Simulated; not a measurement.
**C2H6FIn (SMILES C[CH](F)[InH2]) at SVWN5/def2-SVP (core potential)**

Aim: the vertical singlet–triplet gap of C2H6FIn at SVWN5/def2-SVP (core potential), from 2 runs. 

Program for the calculation: unnamed code.

65 further runs of the same task are left out: 65 set aside as unsound or not needed.

## Step 1: The structure to begin with

C2H6FIn: 10 atoms, total charge 0, spin state singlet. SMILES: `C[CH](F)[InH2]`. The coordinates come from a PBE0-D4/def2-TZVP relaxation.

Bond lengths: C1–C2 1.503 Å, C2–F3 1.414 Å, C2–In4 2.197 Å, C1–H5 1.095 Å, C1–H6 1.092 Å, C1–H7 1.094 Å, C2–H8 1.094 Å, In4–H9 1.729 Å, In4–H10 1.726 Å. Some angles: C1–C2–F3 108.7°, C1–C2–In4 116.7°, F3–C2–In4 102.3°, C1–C2–H8 110.5°, F3–C2–H8 105.8°, In4–C2–H8 111.9°, C2–C1–H5 111.0°, C2–C1–H6 111.9°, C2–C1–H7 109.8°, C2–In4–H9 117.1°.

## Step 2: The energy at SVWN5/def2-SVP (core potential)

in.yaml

```yaml
crystal:
  periodic: [false, false, false]
  atoms:
    - {symbol: C, position_ang: [-0.140800, 1.253600, -0.575200]}
    - {symbol: C, position_ang: [0.633800, 0.180000, 0.137200]}
    - {symbol: F, position_ang: [0.870200, 0.597100, 1.467800]}
    - {symbol: In, position_ang: [-0.385200, -1.745500, 0.423800]}
    - {symbol: H, position_ang: [0.391300, 2.210500, -0.541500]}
    - {symbol: H, position_ang: [-1.131900, 1.397600, -0.139100]}
    - {symbol: H, position_ang: [-0.271900, 0.979300, -1.626600]}
    - {symbol: H, position_ang: [1.621200, 0.055100, -0.315800]}
    - {symbol: H, position_ang: [-2.079900, -1.696200, 0.762700]}
    - {symbol: H, position_ang: [0.493100, -3.231500, 0.406600]}
basis:
  gaussian:
    orbitals: def2-SVP
hamiltonian:
  xc: {name: SVWN5}
accuracy: high
output:
  orbitals: {seedname: orbitals}
```

Run with:

```sh
$ dft run in.yaml --threads 1 --pin off --max-ram 3480MiB --events-out events.jsonl --progress --plain --runs-dir runs
```

Output:

```text
Warning: RAYON_NUM_THREADS=1 ignored (pool sized by the plan → 1); use --threads N
Functional definition: SVWN5
  name "SVWN5"
  exchange = slater_x
  correlation = vwn5_c
2448 factors; integrals over basis functions are off by at most 3.5e-9 eV
mean field evaluation 1: about -10001.9658 eV, gradient 5.9e1 eV
mean field evaluation 2: about -9937.7780 eV, gradient 1.3e2 eV
mean field evaluation 4: about -10010.5483 eV, gradient 1.2e1 eV
mean field evaluation 8: about -10010.8960 eV, gradient 8.7e-1 eV
mean field evaluation 16: about -10010.8976 eV, gradient 3.5e-5 eV
mean field -10010.89764682 eV, -367.8937028905 hartree, gradient 2.5e-8 eV, S^2 0.000000; 0 other end points of the search recorded, 0 dependent functions left out
reference -10010.89765131 eV, -367.8937030555 hartree; 24, 24 occupied and 74, 74 virtual orbitals, 2448 factors
Total energy: -10010.89765131 eV, -367.8937030555 hartree
```

Wall time 5.4 s (1 thread of Arm Neoverse V2, shared host); peak memory 0.29 GiB.

## Step 3: The triplet at the same level

Edit in.yaml of step 2 so:

```diff
@@ -16,6 +16,9 @@
     orbitals: def2-SVP
+accuracy: high
+magnetization:
+  spin_polarized: true
+  initial_magnetization: 2
+output:
+  orbitals: {seedname: orbitals}
 hamiltonian:
   xc: {name: SVWN5}
-accuracy: high
-output:
-  orbitals: {seedname: orbitals}
```

Run with:

```sh
$ dft run in.yaml --threads 1 --pin off --max-ram 3480MiB --events-out events.jsonl --progress --plain --runs-dir runs
```

Output:

```text
Warning: RAYON_NUM_THREADS=1 ignored (pool sized by the plan → 1); use --threads N
[... 4 set-up lines as earlier in the session ...]
2448 factors; integrals over basis functions are off by at most 3.5e-9 eV
mean field evaluation 1: about -9996.7617 eV, gradient 4.4e1 eV
mean field evaluation 2: about -9936.5750 eV, gradient 1.0e2 eV
mean field evaluation 4: about -10003.7485 eV, gradient 2.5e1 eV
mean field evaluation 8: about -10007.3519 eV, gradient 2.9e0 eV
mean field evaluation 16: about -10007.4633 eV, gradient 9.0e-3 eV
mean field evaluation 32: about -10005.7096 eV, gradient 4.9e0 eV
mean field -10007.46333275 eV, -367.7674941765 hartree, gradient 6.7e-8 eV, S^2 2.001362; 4 other end points of the search recorded, 0 dependent functions left out
reference -10007.46333690 eV, -367.7674943289 hartree; 25, 23 occupied and 73, 75 virtual orbitals, 2448 factors
Total energy: -10007.46333690 eV, -367.7674943289 hartree
```

Wall time 9 s (1 thread of Arm Neoverse V2, shared host); peak memory 0.34 GiB.

## Step 4: Outcome

Level: SVWN5/def2-SVP (core potential).

| quantity | value |
| --- | --- |
| singlet: total energy | -367.89370 Eh |
| singlet: HOMO energy | -5.84 eV |
| singlet: LUMO energy | -2.72 eV |
| singlet: HOMO–LUMO gap | 3.12 eV |
| triplet: total energy | -367.76749 Eh |
| triplet: HOMO energy (highest over α and β) | -2.84 eV |
| triplet: ⟨S²⟩ | 2.001 |
| vertical energy of the triplet above the singlet | 3.434 eV |

At this shape the triplet lies 3.43 eV (79 kcal/mol) above the singlet.
